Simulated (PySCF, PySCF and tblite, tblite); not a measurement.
# C₃H₁₀BFO₂: a scan of pyramidal angle, part 2 of 4

PySCF and tblite. Atoms count from 0. Earlier steps stand in the parts before.

## 8. Shieldings, coordinate held at 22.7: revPBE/pcSseg-1

The job: settings as JSON, then the geometry in Å.

```
{"job": {"kind": "nmr", "xc": "revPBE", "basis": "pcSseg-1", "every": 1, "pop": false}, "charge": 0, "multiplicity": 1}
B     -1.222004     1.155563    -0.704191
O     -0.841625    -0.016843     0.424513
C     -1.429696    -1.283483     0.174314
C      0.465786    -0.081357     0.933335
O      1.377168    -0.696624     0.063795
C      2.060015     0.143648    -0.794212
F      2.993511     0.865171    -0.091518
H     -0.593936     2.099316    -0.357952
H     -0.913512     0.721103    -1.769452
H     -2.389517     1.281251    -0.557145
H     -0.907027    -1.811202    -0.627524
H     -2.457393    -1.092392    -0.123596
H     -1.403199    -1.883681     1.087396
H      0.455745    -0.697729     1.843727
H      0.761278     0.946117     1.169540
H      2.603812    -0.489782    -1.502449
H      1.413017     0.871905    -1.298836
```

The log of the run:

```text
coarse grid: 13808 points
cycle   1  E = -395.0380972742  dE =  6.374e-01  |g| = 7.975e-01  |ddm| = 3.361e+00
cycle   2  E = -394.8518700754  dE =  1.862e-01  |g| = 1.320e+00  |ddm| = 1.471e+00
cycle   3  E = -395.1566504968  dE = -3.048e-01  |g| = 1.421e-01  |ddm| = 9.306e-01
cycle   4  E = -395.1606816838  dE = -4.031e-03  |g| = 4.915e-02  |ddm| = 1.449e-01
cycle   5  E = -395.1611950424  dE = -5.134e-04  |g| = 1.995e-02  |ddm| = 4.985e-02
cycle   6  E = -395.1612544989  dE = -5.946e-05  |g| = 6.875e-03  |ddm| = 1.509e-02
cycle   7  E = -395.1612636218  dE = -9.123e-06  |g| = 1.092e-03  |ddm| = 4.552e-03
final grid: 132576 points
cycle   8  E = -395.2540069970  dE = -4.277e-05  |g| = 2.710e-02  |ddm| = 4.711e-02
cycle   9  E = -395.2537236861  dE =  2.833e-04  |g| = 4.892e-02  |ddm| = 3.838e-02
cycle  10  E = -395.2541365674  dE = -4.129e-04  |g| = 3.865e-03  |ddm| = 2.540e-02
cycle  11  E = -395.2541403117  dE = -3.744e-06  |g| = 6.458e-04  |ddm| = 3.938e-03
cycle  12  E = -395.2541403703  dE = -5.862e-08  |g| = 3.170e-04  |ddm| = 5.859e-04
cycle  13  E = -395.2541403864  dE = -1.607e-08  |g| = 6.539e-05  |ddm| = 2.015e-04
cycle  14  E = -395.2541403870  dE = -6.544e-10  |g| = 3.176e-05  |ddm| = 5.879e-05
cycle  15  E = -395.2541403872  dE = -1.672e-10  |g| = 7.371e-06  |ddm| = 2.323e-05
converged SCF energy = -395.2541403872

GIAO shielding tensors (ppm)
atom      isotropic    diamagn.    paramagn.     s11        s22        s33       span
  0 B       94.414     193.588     -99.173     60.065     74.744    148.434     88.369
  1 O      268.283     398.286    -130.003    234.474    252.466    317.908     83.433
  2 C      119.582     246.379    -126.797     79.762     99.111    179.873    100.111
  3 C       81.350     246.441    -165.091     56.813     75.988    111.248     54.435
  4 O      205.198     397.229    -192.031    144.157    187.969    283.467    139.310
  5 C       74.236     243.015    -168.779     49.809     74.650     98.249     48.440
  6 F      334.643     471.169    -136.526    211.513    355.487    436.929    225.416
  7 H       28.510      32.573      -4.064     24.803     26.852     33.874      9.071
  8 H       28.310      33.009      -4.700     23.665     27.462     33.802     10.137
  9 H       28.346      31.684      -3.338     25.520     25.938     33.581      8.062
 10 H       27.603      30.814      -3.211     23.953     26.261     32.597      8.644
 11 H       27.734      29.373      -1.639     23.949     26.261     32.991      9.042
 12 H       28.544      29.475      -0.931     25.089     25.642     34.901      9.812
 13 H       26.826      30.331      -3.505     21.964     27.449     31.066      9.102
 14 H       26.048      31.260      -5.212     21.696     27.441     29.007      7.311
 15 H       26.018      28.078      -2.059     21.664     26.520     29.871      8.207
 16 H       25.046      30.466      -5.420     20.595     26.152     28.391      7.796
```

It took 30 s on 1 thread of AMD EPYC 7B13, shared host; peak memory 0.64 GiB.

In short: HOMO -6.56 eV, LUMO 0.25 eV; dipole 3.73 D.

## 9. Shieldings, coordinate held at -23: revPBE/pcSseg-1

The job: settings as JSON, then the geometry in Å.

```
{"job": {"kind": "nmr", "xc": "revPBE", "basis": "pcSseg-1", "every": 1, "pop": false}, "charge": 0, "multiplicity": 1}
B     -1.587648     1.305561    -0.330247
O     -0.592010    -0.019933    -0.164620
C     -1.221711    -1.290392    -0.179745
C      0.458272     0.091056     0.760638
O      1.550442    -0.695863     0.361973
C      2.281573    -0.170198    -0.683780
F      3.012346     0.907707    -0.260220
H     -0.826553     2.197280    -0.496346
H     -2.232365     1.037010    -1.284546
H     -2.208183     1.377111     0.680638
H     -0.462126    -2.071113    -0.255702
H     -1.872883    -1.308623    -1.050315
H     -1.820375    -1.440053     0.724452
H      0.167105    -0.279586     1.752680
H      0.719040     1.152935     0.813003
H      2.990556    -0.938765    -1.007561
H      1.651337     0.186055    -1.512064
```

The log of the run:

```text
coarse grid: 13808 points
cycle   1  E = -395.0390229264  dE =  6.439e-01  |g| = 7.963e-01  |ddm| = 3.358e+00
cycle   2  E = -394.8569564015  dE =  1.821e-01  |g| = 1.313e+00  |ddm| = 1.465e+00
cycle   3  E = -395.1573454833  dE = -3.004e-01  |g| = 1.432e-01  |ddm| = 9.217e-01
cycle   4  E = -395.1615415915  dE = -4.196e-03  |g| = 4.570e-02  |ddm| = 1.423e-01
cycle   5  E = -395.1620201852  dE = -4.786e-04  |g| = 1.721e-02  |ddm| = 4.566e-02
cycle   6  E = -395.1620618116  dE = -4.163e-05  |g| = 6.973e-03  |ddm| = 1.362e-02
cycle   7  E = -395.1620706147  dE = -8.803e-06  |g| = 1.122e-03  |ddm| = 4.352e-03
final grid: 132576 points
cycle   8  E = -395.2543928198  dE = -2.971e-05  |g| = 2.689e-02  |ddm| = 3.946e-02
cycle   9  E = -395.2541048273  dE =  2.880e-04  |g| = 4.906e-02  |ddm| = 3.796e-02
cycle  10  E = -395.2545198243  dE = -4.150e-04  |g| = 3.889e-03  |ddm| = 2.560e-02
cycle  11  E = -395.2545235848  dE = -3.761e-06  |g| = 6.486e-04  |ddm| = 3.860e-03
cycle  12  E = -395.2545236440  dE = -5.926e-08  |g| = 2.964e-04  |ddm| = 5.233e-04
cycle  13  E = -395.2545236580  dE = -1.400e-08  |g| = 4.599e-05  |ddm| = 1.775e-04
cycle  14  E = -395.2545236584  dE = -3.172e-10  |g| = 2.484e-05  |ddm| = 4.319e-05
converged SCF energy = -395.2545236584

GIAO shielding tensors (ppm)
atom      isotropic    diamagn.    paramagn.     s11        s22        s33       span
  0 B       95.788     191.253     -95.466     61.224     73.776    152.363     91.139
  1 O      282.853     400.621    -117.768    222.982    289.865    335.710    112.728
  2 C      121.300     246.612    -125.311     82.329     99.705    181.866     99.536
  3 C       83.151     247.005    -163.854     54.985     78.311    116.156     61.171
  4 O      204.234     396.106    -191.872    155.126    174.392    283.185    128.059
  5 C       78.517     242.483    -163.966     50.063     76.790    108.697     58.633
  6 F      341.632     471.367    -129.735    227.434    360.968    436.495    209.062
  7 H       28.546      32.012      -3.466     25.389     25.877     34.372      8.984
  8 H       28.491      31.640      -3.149     24.976     26.320     34.176      9.201
  9 H       28.445      31.276      -2.831     24.493     26.662     34.181      9.688
 10 H       27.673      30.699      -3.026     22.979     26.607     33.433     10.454
 11 H       27.913      29.876      -1.963     24.296     26.021     33.422      9.126
 12 H       28.473      29.647      -1.174     25.395     25.865     34.158      8.763
 13 H       27.175      30.889      -3.713     22.957     27.645     30.923      7.966
 14 H       25.981      31.536      -5.555     21.210     27.944     28.788      7.578
 15 H       26.058      27.507      -1.449     21.439     26.452     30.284      8.845
 16 H       25.819      30.931      -5.112     21.585     27.727     28.144      6.559
```

It took 28 s on 1 thread of AMD EPYC 7B13, shared host; peak memory 0.75 GiB.

In short: HOMO -6.60 eV, LUMO 0.18 eV; dipole 4.27 D.

## 10. Shieldings, coordinate held at 31: revPBE/pcSseg-1

The job: settings as JSON, then the geometry in Å.

```
{"job": {"kind": "nmr", "xc": "revPBE", "basis": "pcSseg-1", "every": 1, "pop": false}, "charge": 0, "multiplicity": 1}
B     -1.193589     1.087137    -0.732084
O     -0.905924     0.014948     0.531983
C     -1.460036    -1.260568     0.228983
C      0.449461    -0.078096     0.917098
O      1.273658    -0.659745    -0.052562
C      2.049485     0.202459    -0.799225
F      3.068801     0.700481    -0.022116
H     -0.609658     2.069085    -0.411764
H     -0.784768     0.570075    -1.722995
H     -2.370325     1.208137    -0.704970
H     -0.939855    -1.724268    -0.611254
H     -2.500942    -1.091863    -0.034900
H     -1.391249    -1.903774     1.110477
H      0.504901    -0.725023     1.805842
H      0.772144     0.936917     1.170291
H      2.509555    -0.386184    -1.599292
H      1.496830     1.067640    -1.185598
```

The log of the run:

```text
coarse grid: 13808 points
cycle   1  E = -395.0359887759  dE =  6.326e-01  |g| = 7.928e-01  |ddm| = 3.360e+00
cycle   2  E = -394.8537127713  dE =  1.823e-01  |g| = 1.309e+00  |ddm| = 1.462e+00
cycle   3  E = -395.1531448426  dE = -2.994e-01  |g| = 1.446e-01  |ddm| = 9.230e-01
cycle   4  E = -395.1573143117  dE = -4.169e-03  |g| = 4.944e-02  |ddm| = 1.476e-01
cycle   5  E = -395.1578360626  dE = -5.218e-04  |g| = 1.944e-02  |ddm| = 4.962e-02
cycle   6  E = -395.1578909739  dE = -5.491e-05  |g| = 7.243e-03  |ddm| = 1.510e-02
cycle   7  E = -395.1579010636  dE = -1.009e-05  |g| = 1.169e-03  |ddm| = 4.829e-03
cycle   8  E = -395.1579012916  dE = -2.280e-07  |g| = 4.934e-04  |ddm| = 1.071e-03
final grid: 132576 points
cycle   9  E = -395.2525219833  dE = -7.103e-05  |g| = 2.649e-02  |ddm| = 5.615e-02
cycle  10  E = -395.2522443043  dE =  2.777e-04  |g| = 4.818e-02  |ddm| = 3.835e-02
cycle  11  E = -395.2526491342  dE = -4.048e-04  |g| = 4.195e-03  |ddm| = 2.486e-02
cycle  12  E = -395.2526534454  dE = -4.311e-06  |g| = 8.309e-04  |ddm| = 4.323e-03
cycle  13  E = -395.2526535484  dE = -1.030e-07  |g| = 3.741e-04  |ddm| = 7.596e-04
cycle  14  E = -395.2526535717  dE = -2.333e-08  |g| = 9.091e-05  |ddm| = 2.663e-04
cycle  15  E = -395.2526535730  dE = -1.316e-09  |g| = 4.160e-05  |ddm| = 8.258e-05
cycle  16  E = -395.2526535733  dE = -2.723e-10  |g| = 7.073e-06  |ddm| = 2.726e-05
converged SCF energy = -395.2526535733

GIAO shielding tensors (ppm)
atom      isotropic    diamagn.    paramagn.     s11        s22        s33       span
  0 B       95.160     194.093     -98.933     62.445     75.517    147.518     85.073
  1 O      262.150     396.680    -134.530    229.180    249.394    307.876     78.696
  2 C      118.877     246.839    -127.963     79.077     98.399    179.154    100.077
  3 C       80.756     246.490    -165.734     56.901     77.823    107.543     50.642
  4 O      210.006     397.526    -187.520    145.111    195.201    289.706    144.594
  5 C       72.896     242.571    -169.675     49.088     73.418     96.182     47.095
  6 F      329.029     471.265    -142.236    205.088    351.839    430.161    225.073
  7 H       28.656      32.705      -4.050     24.989     27.070     33.908      8.919
  8 H       28.502      33.469      -4.967     23.714     27.861     33.932     10.219
  9 H       28.438      31.798      -3.359     25.723     26.131     33.460      7.737
 10 H       27.591      30.953      -3.361     24.072     26.455     32.247      8.175
 11 H       27.763      29.384      -1.621     23.965     26.303     33.021      9.056
 12 H       28.578      29.450      -0.872     25.047     25.617     35.070     10.023
 13 H       26.744      30.291      -3.547     21.758     27.409     31.066      9.308
 14 H       26.212      31.264      -5.053     21.698     27.486     29.451      7.753
 15 H       25.983      28.106      -2.123     21.639     26.531     29.777      8.138
 16 H       25.161      30.161      -5.000     20.620     26.387     28.477      7.856
```

Run time: 31 s. Hardware: 1 thread of AMD EPYC 7B13, shared host; peak memory 0.63 GiB.

Key values: HOMO -6.70 eV, LUMO 0.27 eV; dipole 3.42 D.

## 11. Shieldings, coordinate held at 11.9: revPBE/pcSseg-1

The job: settings as JSON, then the geometry in Å.

```
{"job": {"kind": "nmr", "xc": "revPBE", "basis": "pcSseg-1", "every": 1, "pop": false}, "charge": 0, "multiplicity": 1}
B     -1.250364     1.226516    -0.662679
O     -0.763128    -0.052097     0.299390
C     -1.403771    -1.304787     0.138022
C      0.484954    -0.091356     0.926545
O      1.473374    -0.716977     0.148027
C      2.070682     0.088724    -0.803505
F      2.902582     0.994158    -0.194732
H     -0.621075     2.139762    -0.249692
H     -0.991937     0.917855    -1.782436
H     -2.409571     1.297534    -0.436977
H     -0.829332    -1.963549    -0.520337
H     -2.375159    -1.100175    -0.304536
H     -1.528101    -1.783550     1.114021
H      0.416925    -0.688392     1.846305
H      0.754002     0.944960     1.157071
H      2.694547    -0.556143    -1.430883
H      1.349140     0.670590    -1.392239
```

The log of the run:

```text
coarse grid: 13808 points
cycle   1  E = -395.0369154003  dE =  6.388e-01  |g| = 8.006e-01  |ddm| = 3.359e+00
cycle   2  E = -394.8476659838  dE =  1.892e-01  |g| = 1.329e+00  |ddm| = 1.471e+00
cycle   3  E = -395.1561091974  dE = -3.084e-01  |g| = 1.398e-01  |ddm| = 9.342e-01
cycle   4  E = -395.1600221992  dE = -3.913e-03  |g| = 4.933e-02  |ddm| = 1.421e-01
cycle   5  E = -395.1605317765  dE = -5.096e-04  |g| = 2.046e-02  |ddm| = 4.982e-02
cycle   6  E = -395.1605956811  dE = -6.390e-05  |g| = 6.487e-03  |ddm| = 1.512e-02
cycle   7  E = -395.1606038669  dE = -8.186e-06  |g| = 1.063e-03  |ddm| = 4.284e-03
final grid: 132576 points
cycle   8  E = -395.2529966389  dE = -3.762e-05  |g| = 2.675e-02  |ddm| = 4.267e-02
cycle   9  E = -395.2527311184  dE =  2.655e-04  |g| = 4.766e-02  |ddm| = 3.770e-02
cycle  10  E = -395.2531235731  dE = -3.925e-04  |g| = 3.767e-03  |ddm| = 2.479e-02
cycle  11  E = -395.2531271560  dE = -3.583e-06  |g| = 6.026e-04  |ddm| = 3.838e-03
cycle  12  E = -395.2531272059  dE = -4.991e-08  |g| = 2.881e-04  |ddm| = 5.041e-04
cycle  13  E = -395.2531272189  dE = -1.300e-08  |g| = 4.374e-05  |ddm| = 1.739e-04
cycle  14  E = -395.2531272193  dE = -3.398e-10  |g| = 1.603e-05  |ddm| = 3.995e-05
converged SCF energy = -395.2531272193

GIAO shielding tensors (ppm)
atom      isotropic    diamagn.    paramagn.     s11        s22        s33       span
  0 B       91.809     193.029    -101.219     54.656     71.214    149.558     94.901
  1 O      278.485     400.314    -121.828    238.715    259.946    336.795     98.080
  2 C      119.652     245.888    -126.236     78.578     99.080    181.299    102.721
  3 C       81.841     246.375    -164.533     55.703     75.668    114.153     58.450
  4 O      201.107     396.810    -195.703    145.757    177.400    280.163    134.406
  5 C       75.564     243.296    -167.731     49.815     75.454    101.424     51.609
  6 F      339.335     471.334    -131.998    219.747    357.164    441.095    221.348
  7 H       28.338      32.370      -4.031     24.438     26.688     33.890      9.452
  8 H       28.033      32.581      -4.548     23.411     26.932     33.757     10.345
  9 H       28.197      31.648      -3.451     25.092     25.772     33.726      8.634
 10 H       27.552      30.548      -2.996     23.629     26.015     33.012      9.383
 11 H       27.684      29.457      -1.773     23.815     26.319     32.919      9.104
 12 H       28.424      29.364      -0.941     24.978     25.576     34.718      9.740
 13 H       26.911      30.391      -3.479     22.248     27.483     31.003      8.755
 14 H       25.945      31.308      -5.363     21.752     27.461     28.621      6.869
 15 H       26.019      27.995      -1.977     21.640     26.446     29.970      8.330
 16 H       25.137      30.844      -5.707     20.935     26.232     28.244      7.309
```

Wall time 28 s (1 thread of AMD EPYC 7B13, shared host); peak memory 0.63 GiB.

This run: HOMO -6.46 eV, LUMO 0.23 eV; dipole 4.01 D.

## 12. Shieldings, coordinate held at -11.8: revPBE/pcSseg-1

The job: settings as JSON, then the geometry in Å.

```
{"job": {"kind": "nmr", "xc": "revPBE", "basis": "pcSseg-1", "every": 1, "pop": false}, "charge": 0, "multiplicity": 1}
B     -1.455704     1.311407    -0.467788
O     -0.638766    -0.071257     0.003540
C     -1.279311    -1.331665    -0.068916
C      0.467670    -0.013709     0.856495
O      1.561401    -0.704743     0.305522
C      2.190131    -0.043249    -0.730618
F      2.914429     1.014794    -0.247932
H     -0.593083     2.116320    -0.566528
H     -1.942291     0.995211    -1.499546
H     -2.235440     1.535448     0.398039
H     -0.537934    -2.112101    -0.255094
H     -1.984602    -1.278826    -0.894312
H     -1.819007    -1.549019     0.858979
H      0.264001    -0.505580     1.817508
H      0.695807     1.046115     1.010038
H      2.898338    -0.742301    -1.186995
H      1.483925     0.368552    -1.466058
```

The log of the run:

```text
coarse grid: 13808 points
cycle   1  E = -395.0368744493  dE =  6.396e-01  |g| = 7.994e-01  |ddm| = 3.355e+00
cycle   2  E = -394.8496527017  dE =  1.872e-01  |g| = 1.325e+00  |ddm| = 1.472e+00
cycle   3  E = -395.1556931947  dE = -3.060e-01  |g| = 1.407e-01  |ddm| = 9.340e-01
cycle   4  E = -395.1597210181  dE = -4.028e-03  |g| = 4.755e-02  |ddm| = 1.404e-01
cycle   5  E = -395.1602112620  dE = -4.902e-04  |g| = 1.913e-02  |ddm| = 4.752e-02
cycle   6  E = -395.1602656994  dE = -5.444e-05  |g| = 6.558e-03  |ddm| = 1.444e-02
cycle   7  E = -395.1602737680  dE = -8.069e-06  |g| = 1.115e-03  |ddm| = 4.147e-03
final grid: 132576 points
cycle   8  E = -395.2527316903  dE = -2.476e-05  |g| = 2.715e-02  |ddm| = 3.856e-02
cycle   9  E = -395.2524431018  dE =  2.886e-04  |g| = 4.932e-02  |ddm| = 3.800e-02
cycle  10  E = -395.2528605199  dE = -4.174e-04  |g| = 3.744e-03  |ddm| = 2.555e-02
cycle  11  E = -395.2528640382  dE = -3.518e-06  |g| = 6.032e-04  |ddm| = 3.712e-03
cycle  12  E = -395.2528640878  dE = -4.961e-08  |g| = 2.839e-04  |ddm| = 4.883e-04
cycle  13  E = -395.2528641003  dE = -1.257e-08  |g| = 4.135e-05  |ddm| = 1.677e-04
cycle  14  E = -395.2528641006  dE = -2.829e-10  |g| = 1.944e-05  |ddm| = 3.826e-05
converged SCF energy = -395.2528641006

GIAO shielding tensors (ppm)
atom      isotropic    diamagn.    paramagn.     s11        s22        s33       span
  0 B       91.824     191.493     -99.669     53.982     69.493    151.998     98.016
  1 O      288.181     401.946    -113.765    227.213    285.584    351.747    124.533
  2 C      121.088     246.077    -124.989     79.892    101.005    182.366    102.475
  3 C       82.952     246.582    -163.629     55.624     77.702    115.532     59.908
  4 O      203.210     396.133    -192.923    153.323    172.275    284.031    130.709
  5 C       78.524     243.005    -164.481     49.935     76.578    109.059     59.124
  6 F      342.232     471.451    -129.219    227.797    360.878    438.020    210.224
  7 H       28.344      32.315      -3.970     24.916     25.804     34.314      9.397
  8 H       28.261      31.948      -3.687     24.315     26.337     34.132      9.817
  9 H       28.030      31.216      -3.186     24.055     26.245     33.789      9.734
 10 H       27.653      30.576      -2.923     23.170     26.261     33.529     10.359
 11 H       27.866      29.811      -1.945     24.078     26.325     33.194      9.116
 12 H       28.309      29.353      -1.044     25.046     25.642     34.239      9.193
 13 H       27.049      30.568      -3.519     22.696     27.485     30.967      8.271
 14 H       25.955      31.414      -5.459     21.696     27.757     28.412      6.716
 15 H       26.038      27.709      -1.671     21.488     26.409     30.218      8.729
 16 H       25.653      31.154      -5.501     21.719     27.307     27.933      6.213
```

Run time: 27 s. Hardware: 1 thread of AMD EPYC 7B13, shared host; peak memory 0.75 GiB.

This run: HOMO -6.48 eV, LUMO 0.19 eV; dipole 4.26 D.

(Continued in part 3 of 4.)
